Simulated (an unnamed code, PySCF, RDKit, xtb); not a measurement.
# Which structure has the formula CHBBrF?

Task: start from the formula CHBBrF, draw up candidate structures, narrow them down in stages, and characterise the one that lies lowest at 600 K.

The funnel: GFN2-xTB relaxations, single points with a density functional, relaxations at r2SCAN-D4/def2-SVP, harmonic vibrations, and a last energy at a higher level. All values are calculated.

7 further runs of the same task are left out: 7 set aside as unsound or not needed.

## (1) Possible bonding patterns

All bonding patterns within simple valence rules are listed by program: one Lewis structure each, at most two rings and one unusual centre or charged pair. O–O, O–halogen and N–halogen bonds and N–N–N chains are not drawn. That gives 12 candidates.

| label | SMILES | spin |
| --- | --- | --- |
| c086 | [B][C@H](F)Br | singlet |
| c159 | [B][C@H](F)Br | triplet |
| c205 | F/C=B/Br | singlet |
| c283 | F/B=C/Br | singlet |
| c357 | F/[BH-]=[C+]\Br | singlet |
| c414 | F/[C+]=[BH-]\Br | singlet |
| c500 | [CH+]=[B-](F)Br | singlet |
| c753 | F/C=B\Br | singlet |
| c756 | B=C(F)Br | singlet |
| c816 | F/B=C\Br | singlet |
| c865 | F/[C+]=[BH-]/Br | singlet |
| c943 | F/[BH-]=[C+]/Br | singlet |

Candidates are built by distance geometry, with a force field where one applies, in up to four conformers (letters a to d). 10 starts with atoms placed at random are added, to find patterns that the rules miss.

## (2) First filter: tight binding

All 22 starts are relaxed the same way. One of them, c086a (enumerated, embedded by distance geometry and UFF), in full:

File start.xyz:

```xyz
5
c086a
C      0.720246     1.079068     0.550664
B      1.536787    -0.278343     0.283814
Br     1.865486     2.348864     1.480681
F      0.283486     1.604382    -0.594814
H     -0.147656     0.818344     1.255648
```

On the command line:

```bash
$ xtb start.xyz --gfn 2 --opt
```

What it wrote, cut to the lines that bear on the results:

```text
* xtb version 6.7.1
[...]
          :  # basis functions                  23          :
[...]
          :  # electrons                        22          :
[...]
          :  Hamiltonian                  GFN2-xTB          :
[...]
          :  net charge                          0          :
          :  unpaired electrons                  0          :
[...]
   *** convergence criteria satisfied after 13 iterations ***
[...]
   *** GEOMETRY OPTIMIZATION CONVERGED AFTER 24 ITERATIONS ***
[...]
   *** convergence criteria satisfied after 3 iterations ***
[...]
         ::                     SUMMARY                     ::
         :::::::::::::::::::::::::::::::::::::::::::::::::::::
         :: total energy             -12.654248794019 Eh    ::
         :: gradient norm              0.000234245487 Eh/a0 ::
         :: HOMO-LUMO gap              2.551158107802 eV    ::
         ::.................................................::
         :: SCC energy               -12.738812963433 Eh    ::
         :: -> isotropic ES            0.036533020790 Eh    ::
         :: -> anisotropic ES          0.000251476046 Eh    ::
         :: -> anisotropic XC         -0.011338760755 Eh    ::
         :: -> dispersion             -0.002325670883 Eh    ::
         :: repulsion energy           0.084564169415 Eh    ::
         :: add. restraining           0.000000000000 Eh    ::
         :: total charge               0.000000000000 e     ::
         :::::::::::::::::::::::::::::::::::::::::::::::::::::
[...]
        11        2.0000           -0.3874502             -10.5431 (HOMO)
        12                         -0.2936968              -7.9919 (LUMO)
[...]
     #   Z          covCN         q      C6AA      α(0)
     1   6 C        2.618    -0.023    28.580     8.744
     2   5 B        1.758     0.289    35.630    12.578
     3  35 Br       0.853    -0.095   187.429    22.073
     4   9 F        0.783    -0.238    11.640     4.030
     5   1 H        0.925     0.068     2.112     2.272
[...]
     #   Z sym  total        # sym  WBO       # sym  WBO       # sym  WBO
 ---------------------------------------------------------------------------
     1   6 C    3.818 --     2 B    1.885     4 F    0.940     5 H    0.920
     2   5 B    3.302 --     1 C    1.885     3 Br   1.283
     3  35 Br   1.385 --     2 B    1.283
     4   9 F    1.052 --     1 C    0.940
     5   1 H    0.995 --     1 C    0.920
 ---------------------------------------------------------------------------
[...]
molecular dipole:
                 x           y           z       tot (Debye)
 q only:        0.271      -0.013       0.695
   full:       -0.177      -0.170       0.464       1.335
molecular quadrupole (traceless):
[...]
          | TOTAL ENERGY              -12.654248794019 Eh   |
          | GRADIENT NORM               0.000234245487 Eh/α |
          | HOMO-LUMO GAP               2.551158107802 eV   |
           -------------------------------------------------
[...]
```

## (3) Distinct minima at GFN2-xTB

22 of the 22 relaxations converged; 12 ended on a minimum already found. 10 distinct structures remain:

| label | start | SMILES after | spin | energy (kcal/mol) | note |
| --- | --- | --- | --- | --- | --- |
| c816a | drawn and random | F/B=C\Br | singlet | 0.0 |  |
| c205a | drawn and random | F/C=B/Br | singlet | 10.0 |  |
| c197 | random and drawn | FB[C]Br | singlet | 29.4 |  |
| c865a | drawn | [F][C][BH][Br] ‡ | singlet | 33.7 |  |
| c756a | drawn and random | B=C(F)Br | singlet | 34.8 |  |
| c640 | random | F[C]BBr | singlet | 35.1 |  |
| c159a | drawn | F/C=B/Br | triplet | 61.6 | bonds changed |
| c306 | random | [F][B][C][BrH] ‡ | singlet | 71.5 |  |
| c102 | random | [F]1[B]2[Br][CH]12 ‡ | singlet | 122.5 |  |
| c011 | random | [BH]1[F][C][Br]1 ‡ | singlet | 123.9 |  |

‡ marks the bonded skeleton alone, with all bonds drawn single: no Lewis structure was assigned that passes a check against the bond lengths.

GFN2-xTB has no spin polarisation, so it can't rank spin states and is rough for open shells.

## (4) Single points on the low minima

A choice of the minima (the low ones first, few conformers of a pattern, up to a cap) and the lowest that fell apart get a single point at r2SCAN-D4/def2-SVP on the tight-binding geometry, and one at HF/STO-3G for comparison. The lowest singlets are also tried as triplets at the same geometry (label ending in t). The first, c816a:

File input.yaml:

```yaml
crystal:
  periodic: [false, false, false]
  atoms:
    - {symbol: C, position_ang: [1.638199, -0.574665, 2.455904]}
    - {symbol: B, position_ang: [0.333408, -0.761832, 2.025988]}
    - {symbol: Br, position_ang: [3.082763, -0.469727, 1.177484]}
    - {symbol: F, position_ang: [-0.863005, -0.933388, 1.602453]}
    - {symbol: H, position_ang: [2.012095, -0.470962, 3.457738]}
basis:
  gaussian: {orbitals: def2-SVP}
hamiltonian: {xc: r2scan, dispersion: d4}
scf: {lower_state_search: off}
```

On the command line:

```bash
$ dft run input.yaml --threads 1 --pin off --max-ram 2610MiB --events-out events.jsonl --progress --plain --runs-dir runs
```

What it wrote, cut to the lines that bear on the results:

```text
Warning: RAYON_NUM_THREADS=1 ignored (pool sized by the plan → 1); use --threads N
Functional definition: r2SCAN
  name "r2SCAN"
[...]
863 factors; their error is unknown
[...]
mean field -74477.65730923 eV, -2737.0034233448 hartree, gradient 1.3e-6 eV, S^2 0.000000; 0 other end points of the search recorded, 0 dependent functions left out
reference -74477.65731671 eV, -2737.0034236198 hartree; 28, 28 occupied and 51, 51 virtual orbitals, 863 factors
Total energy: -74477.67943096 eV, -2737.0042363034 hartree
Checks for a lower state left out: stability, starts, cluster_reference, orbital_swaps, neighbouring_geometries, increment
```

It took 3.6 s on 1 thread of Intel Xeon at 2.50GHz (Skylake/Cascade Lake), shared host.

Relative energies in kcal/mol, each column from its lowest structure that stays in one piece:

| label | SMILES | spin | GFN2-xTB | HF/STO-3G | r2SCAN-D4/def2-SVP |
| --- | --- | --- | --- | --- | --- |
| c816a | F/B=C\Br | singlet | 0.0 | 0.0 | 0.0 |
| c205a | F/C=B/Br | singlet | 10.0 | 19.0 | 24.0 |
| c197 | FB[C]Br | singlet | 29.4 | 36.3 | 36.3 |
| c197t | FB[C]Br | triplet | – | – | 39.2 |
| c816at | F/B=C\Br | triplet | – | – | 45.8 |
| c865a | [F][C][BH][Br] ‡ | singlet | 33.7 | 41.5 | 52.7 |
| c205at | F/C=B/Br | triplet | – | – | 57.2 |

‡ marks the bonded skeleton alone, with all bonds drawn single: no Lewis structure was assigned that passes a check against the bond lengths.

## (5) Relaxing the best candidates

3 candidates are relaxed at r2SCAN-D4/def2-SVP (chosen among the lowest in one piece). The first, c816a:

Changes to input.yaml since step 4:

```diff
@@ -10,3 +10,5 @@
   gaussian: {orbitals: def2-SVP}
-hamiltonian: {xc: r2scan, dispersion: d4}
-scf: {lower_state_search: off}
+magnetization: {spin_polarized: false}
+hamiltonian: {xc: {name: r2SCAN}, dispersion: d4}
+scf: {lower_state_search: "off"}
+relax: {f_tol: 0.003}
```

On the command line:

```bash
$ dft run input.yaml --threads 1 --pin off --max-ram 2610MiB --events-out events.jsonl --progress --plain --runs-dir runs
```

What it wrote, cut to the lines that bear on the results:

```text
Warning: RAYON_NUM_THREADS=1 ignored (pool sized by the plan → 1); use --threads N
[...]
[... 2 set-up lines as earlier in the session ...]
[...]
863 factors; their error is unknown
[...]
mean field -74477.65730914 eV, -2737.0034233417 hartree, gradient 4.0e-6 eV, S^2 0.000000; 0 other end points of the search recorded, 0 dependent functions left out
[...]
reference -74477.65731662 eV, -2737.0034236167 hartree; 28, 28 occupied and 51, 51 virtual orbitals, 863 factors
relax step   1: F+E_penalty+E_count = -74477.67942339 eV  Δ(F+E_penalty+E_count) = +0.000e0 eV  max|allowed force component| = 6.276e-1 eV/Å  Δτ_max = 0.0000 Å  (16 SCF iters, accepted)
[...]
relax step   3: F+E_penalty+E_count = -74477.70650434 eV  Δ(F+E_penalty+E_count) = -4.250e-3 eV  max|allowed force component| = 4.064e-2 eV/Å  Δτ_max = 0.0325 Å  (21 SCF iters, accepted)
[...]
relax step   8: F+E_penalty+E_count = -74477.70719041 eV  Δ(F+E_penalty+E_count) = -1.605e-6 eV  max|allowed force component| = 1.030e-2 eV/Å  Δτ_max = 0.0006 Å  (13 SCF iters, accepted)
[...]
relax step   9: F+E_penalty+E_count = -74477.70719112 eV  Δ(F+E_penalty+E_count) = -7.137e-7 eV  max|allowed force component| = 1.213e-3 eV/Å  Δτ_max = 0.0001 Å  (11 SCF iters, accepted)
Total energy: -74477.70719858 eV, -2737.0052567447 hartree
Atom 0 at     1.655765    -0.570531     2.495576 Å, force     0.001213     0.000110    -0.000228 eV/Å
Atom 1 at     0.359293    -0.758177     2.024612 Å, force    -0.001061    -0.000099     0.000206 eV/Å
Atom 2 at     2.993281    -0.483075     1.128604 Å, force    -0.000227    -0.000008     0.000267 eV/Å
Atom 3 at    -0.821878    -0.931577     1.552691 Å, force     0.000150    -0.000000    -0.000208 eV/Å
Atom 4 at     2.016998    -0.467214     3.518085 Å, force    -0.000075    -0.000002    -0.000038 eV/Å
Dipole moment:    -0.311716    -0.029765     0.154856 e Å
Checks for a lower state left out: stability, starts, cluster_reference, orbital_swaps, neighbouring_geometries, increment
```

Wall time 41 s (1 thread of Intel Xeon at 2.50GHz (Skylake/Cascade Lake), shared host).

Energy change by step (eV): 0.0000, -0.0228, -0.0271, -0.0269, -0.0274, -0.0277, -0.0278, -0.0278, -0.0278.

After the run. Bond lengths: C1–B2 1.392 Å, C1–Br3 1.914 Å, B2–F4 1.284 Å, C1–H5 1.089 Å. Angles: C1–B2–F4 178.2°, B2–C1–Br3 114.5°, B2–C1–H5 129.7°, Br3–C1–H5 115.7°.

## (6) After refinement

| label | spin | r2SCAN-D4/def2-SVP (kcal/mol) | r2SCAN-D4/def2-SVP, relaxed (kcal/mol) | time | note |
| --- | --- | --- | --- | --- | --- |
| c197 | singlet | 36.3 | 0.0 | 69 s | same minimum as c816a |
| c816a | singlet | 0.0 | 0.0 | 41 s |  |
| c205a | singlet | 24.0 | 23.8 | 38 s |  |

c197: Bond lengths: C1–B2 1.392 Å, C1–Br3 1.914 Å, B2–F4 1.284 Å, C1–H5 1.089 Å. Angles: C1–B2–F4 178.2°, B2–C1–Br3 114.5°, B2–C1–H5 129.7°, Br3–C1–H5 115.7°.

c816a: Bond lengths: C1–B2 1.392 Å, C1–Br3 1.914 Å, B2–F4 1.284 Å, C1–H5 1.089 Å. Angles: C1–B2–F4 178.2°, B2–C1–Br3 114.5°, B2–C1–H5 129.7°, Br3–C1–H5 115.7°.

c205a: Bond lengths: C1–B2 1.409 Å, B2–Br3 1.833 Å, C1–F4 1.351 Å, C1–H5 1.099 Å. Angles: C1–B2–Br3 175.4°, B2–C1–F4 126.0°, B2–C1–H5 120.5°, F4–C1–H5 113.5°.

## (7) Are they minima? Harmonic frequencies

The lowest few in one piece go on as finalists. Harmonic vibrations at r2SCAN-D4/def2-SVP test each finalist and give the zero-point energy and the thermal terms. The first, c816a:

File input.yaml:

```yaml
crystal:
  periodic: [false, false, false]
  atoms:
    - symbol: C
      position_ang: [1.655765, -0.570531, 2.495576]
    - symbol: B
      position_ang: [0.359293, -0.758177, 2.024612]
    - symbol: Br
      position_ang: [2.993281, -0.483075, 1.128604]
    - symbol: F
      position_ang: [-0.821878, -0.931577, 1.552691]
    - symbol: H
      position_ang: [2.016998, -0.467214, 3.518085]
basis:
  gaussian: {orbitals: def2-SVP}
phonons: {}
scf: {lower_state_search: off}
hamiltonian: {xc: r2scan, dispersion: d4}
```

On the command line:

```bash
$ dft run input.yaml --threads 1 --pin off --max-ram 2610MiB --events-out events.jsonl --progress --plain --runs-dir runs
```

What it wrote, cut to the lines that bear on the results:

```text
Warning: RAYON_NUM_THREADS=1 ignored (pool sized by the plan → 1); use --threads N
[... 2 set-up lines as earlier in the session ...]
[...]
863 factors; their error is unknown
[...]
mean field -74477.68491572 eV, -2737.0044378649 hartree, gradient 4.0e-6 eV, S^2 0.000000; 0 other end points of the search recorded, 0 dependent functions left out
[...]
reference -74477.68492318 eV, -2737.0044381390 hartree; 28, 28 occupied and 51, 51 virtual orbitals, 863 factors
[...]
863 factors; their error is unknown
mean field -74477.68474151 eV, -2737.0044314628 hartree, gradient 1.7e-6 eV, S^2 0.000000; 0 other end points of the search recorded, 0 dependent functions left out
[...]
reference -74477.68474897 eV, -2737.0044317369 hartree; 28, 28 occupied and 51, 51 virtual orbitals, 863 factors
[...]
863 factors; their error is unknown
[...]
reference -74477.68482293 eV, -2737.0044344549 hartree; 28, 28 occupied and 51, 51 virtual orbitals, 863 factors
Total energy: -74477.70719642 eV, -2737.0052566655 hartree
Atom 0 at     1.655765    -0.570531     2.495576 Å, force     0.001248     0.000115    -0.000248 eV/Å
Atom 1 at     0.359293    -0.758177     2.024612 Å, force    -0.001112    -0.000109     0.000190 eV/Å
Atom 2 at     2.993281    -0.483075     1.128604 Å, force    -0.000243    -0.000009     0.000293 eV/Å
Atom 3 at    -0.821878    -0.931577     1.552691 Å, force     0.000179     0.000005    -0.000195 eV/Å
Atom 4 at     2.016998    -0.467214     3.518085 Å, force    -0.000072    -0.000002    -0.000041 eV/Å
Dipole moment:    -0.311715    -0.029764     0.154856 e Å
Vibrations: 84.30 345.70 467.36 506.41 629.31 937.47 1101.60 1851.95 3255.13 cm⁻¹, zero-point energy 0.569040 eV
Checks for a lower state left out: stability, starts, cluster_reference, orbital_swaps, neighbouring_geometries, increment
```

Run time: 1.8 min. Hardware: 1 thread of Intel Xeon at 2.50GHz (Skylake/Cascade Lake), shared host.

## (8) Zero-point energy and free-energy terms

At 600 K and 1 atm, ideal gas, rigid rotor and harmonic oscillator:

| label | SMILES | spin | point group | lowest mode (cm⁻¹) | zero-point (kcal/mol) | G − E (kcal/mol) |
| --- | --- | --- | --- | --- | --- | --- |
| c816a | F/B=C\Br | singlet | Cs | 84 | 13.1 | -29.3 |
| c205a | F/C=B/Br | singlet | Cs | 131 | 13.1 | -28.8 |

## (9) Energies at the top level

Each finalist gets a single point at CCSD(T)/def2-TZVPP.

c816a, CCSD(T)/def2-TZVPP:

File input.yaml:

```yaml
crystal:
  periodic: [false, false, false]
  atoms:
    - {symbol: C, position_ang: [1.655765, -0.570531, 2.495576]}
    - {symbol: B, position_ang: [0.359293, -0.758177, 2.024612]}
    - {symbol: Br, position_ang: [2.993281, -0.483075, 1.128604]}
    - {symbol: F, position_ang: [-0.821878, -0.931577, 1.552691]}
    - {symbol: H, position_ang: [2.016998, -0.467214, 3.518085]}
basis:
  gaussian:
    orbitals: def2-TZVPP
correlation:
  method: ccsd_t
  frozen_orbitals: {H: 0, C: 1, Br: 9, F: 1, B: 1}
```

On the command line:

```bash
$ dft run input.yaml --threads 1 --pin off --max-ram 2610MiB --events-out events.jsonl --progress --plain --runs-dir runs
```

What it wrote, cut to the lines that bear on the results:

```text
Warning: RAYON_NUM_THREADS=1 ignored (pool sized by the plan → 1); use --threads N
Functional definition: HF
  name "HF"
[...]
1006 factors; integrals over basis functions are off by at most 9.1e-4 eV
[...]
mean field -74424.17544751 eV, -2735.0380011782 hartree, gradient 2.5e-6 eV, S^2 0.000000; 0 other end points of the search recorded, 0 dependent functions left out
12 core orbitals not correlated: weight in the atoms' cores, before any rotation towards them, 1.000 or more for the frozen orbitals, at most 0.000 for the correlated occupied ones
reference -74424.17544751 eV, -2735.0380011782 hartree; 16, 16 occupied and 127, 127 virtual orbitals, 1006 factors
second order -20.84948550 eV of doubles, -0.00000000 eV of singles
cycle   1  -20.69091888 eV  change    1.6e-1 eV  update   9.7e-2
[...]
cycle  10  -21.24748388 eV  change    1.0e-5 eV  update   1.2e-5
perturbative correction -0.81401278 eV, -0.0299144180 hartree
Total energy: -74446.23694418 eV, -2735.8487462268 hartree
```

Wall time 2.1 min (1 thread of Intel Xeon at 2.50GHz (Skylake/Cascade Lake), shared host); peak memory 1.2 GiB.

## (10) c205a at CCSD(T)/def2-TZVPP

File input.yaml:

```yaml
crystal:
  periodic: [false, false, false]
  atoms:
    - {symbol: C, position_ang: [0.504458, 0.724377, 0.209561]}
    - {symbol: B, position_ang: [1.275030, 1.582809, 1.018924]}
    - {symbol: Br, position_ang: [2.158634, 2.715171, 2.158091]}
    - {symbol: F, position_ang: [0.927295, 0.099003, -0.910303]}
    - {symbol: H, position_ang: [-0.542708, 0.507711, 0.464679]}
basis:
  gaussian:
    orbitals: def2-TZVPP
correlation:
  method: ccsd_t
  frozen_orbitals: {H: 0, C: 1, Br: 9, F: 1, B: 1}
```

On the command line:

```bash
$ dft run input.yaml --threads 1 --pin off --max-ram 2610MiB --events-out events.jsonl --progress --plain --runs-dir runs
```

What it wrote, cut to the lines that bear on the results:

```text
Warning: RAYON_NUM_THREADS=1 ignored (pool sized by the plan → 1); use --threads N
[... 2 set-up lines as earlier in the session ...]
[...]
1006 factors; integrals over basis functions are off by at most 7.6e-4 eV
[...]
mean field -74423.00825795 eV, -2734.9951077529 hartree, gradient 1.7e-6 eV, S^2 0.000000; 0 other end points of the search recorded, 0 dependent functions left out
12 core orbitals not correlated: weight in the atoms' cores, before any rotation towards them, 1.000 or more for the frozen orbitals, at most 0.000 for the correlated occupied ones
reference -74423.00825795 eV, -2734.9951077529 hartree; 16, 16 occupied and 127, 127 virtual orbitals, 1006 factors
second order -20.83095247 eV of doubles, -0.00000000 eV of singles
cycle   1  -20.74576193 eV  change    8.5e-2 eV  update   9.9e-2
[...]
cycle  10  -21.31622523 eV  change   -1.9e-5 eV  update   1.2e-5
perturbative correction -0.82877839 eV, -0.0304570440 hartree
Total energy: -74445.15326157 eV, -2735.8089216255 hartree
```

Run time: 2.1 min. Hardware: 1 thread of Intel Xeon at 2.50GHz (Skylake/Cascade Lake), shared host; peak memory 1.2 GiB.

## (11) Free energies and the winner

Energies in kcal/mol from c816a; G adds the thermal terms to the CCSD(T)/def2-TZVPP energy. The columns left of the relaxed level are at the tight-binding geometries.

| label | SMILES | spin | GFN2-xTB | HF/STO-3G | r2SCAN-D4/def2-SVP | r2SCAN-D4/def2-SVP, relaxed | HF/def2-TZVPP | MP2/def2-TZVPP | CCSD(T)/def2-TZVPP | G | share at equilibrium | T1 |
| --- | --- | --- | --- | --- | --- | --- | --- | --- | --- | --- | --- | --- |
| c816a | F/B=C\Br | singlet | 0.0 | 0.0 | 0.0 | 0.0 | 0.0 | 0.0 | 0.0 | 0.0 | 100.0 % | 0.011 |
| c205a | F/C=B/Br | singlet | 10.0 | 19.0 | 24.0 | 23.8 | 26.9 | 27.3 | 25.0 | 25.4 | < 0.1 % | 0.012 |

Lowest found: c816a, `F/B=C\Br`, a singlet of point group Cs. Bond lengths: C1–B2 1.392 Å, C1–Br3 1.914 Å, B2–F4 1.284 Å, C1–H5 1.089 Å. Angles: C1–B2–F4 178.2°, B2–C1–Br3 114.5°, B2–C1–H5 129.7°, Br3–C1–H5 115.7°.

```xyz
5

C     1.6558   -0.5705    2.4956
B     0.3593   -0.7582    2.0246
Br    2.9933   -0.4831    1.1286
F    -0.8219   -0.9316    1.5527
H     2.0170   -0.4672    3.5181
```

## (12) Density, orbitals and dipole (PBE0/def2-TZVPD)

File input.yaml:

```yaml
crystal:
  periodic: [false, false, false]
  atoms:
    - {symbol: C, position_ang: [1.655765, -0.570531, 2.495576]}
    - {symbol: B, position_ang: [0.359293, -0.758177, 2.024612]}
    - {symbol: Br, position_ang: [2.993281, -0.483075, 1.128604]}
    - {symbol: F, position_ang: [-0.821878, -0.931577, 1.552691]}
    - {symbol: H, position_ang: [2.016998, -0.467214, 3.518085]}
basis:
  gaussian:
    orbitals: def2-TZVPD
hamiltonian:
  xc: pbe0
output: {forces: true, orbitals: {seedname: orbitals}}
```

On the command line:

```bash
$ dft run input.yaml --threads 1 --pin off --max-ram 2610MiB --events-out events.jsonl --progress --plain --runs-dir runs
```

What it wrote, cut to the lines that bear on the results:

```text
Warning: RAYON_NUM_THREADS=1 ignored (pool sized by the plan → 1); use --threads N
Functional definition: PBE0
  name "PBE0"
[...]
1059 factors; their error is unknown
[...]
mean field -74481.03881933 eV, -2737.1276915490 hartree, gradient 5.6e-5 eV, S^2 0.000000; 0 other end points of the search recorded, 0 dependent functions left out
[...]
reference -74481.03886099 eV, -2737.1276930798 hartree; 28, 28 occupied and 152, 152 virtual orbitals, 1059 factors
Total energy: -74481.03886099 eV, -2737.1276930798 hartree
Atom 0 at     1.655765    -0.570531     2.495576 Å, force    -0.154067    -0.018449     0.011825 eV/Å
Atom 1 at     0.359293    -0.758177     2.024612 Å, force     0.201521     0.029464     0.077979 eV/Å
Atom 2 at     2.993281    -0.483075     1.128604 Å, force    -0.176203    -0.011305     0.183789 eV/Å
Atom 3 at    -0.821878    -0.931577     1.552691 Å, force     0.287990     0.042425     0.117760 eV/Å
Atom 4 at     2.016998    -0.467214     3.518085 Å, force    -0.159241    -0.042135    -0.391353 eV/Å
Dipole moment:    -0.309550    -0.028383     0.174292 e Å
```

Run time: 16 s. Hardware: 1 thread of Intel Xeon at 2.50GHz (Skylake/Cascade Lake), shared host.

[end of part 1 of 2]
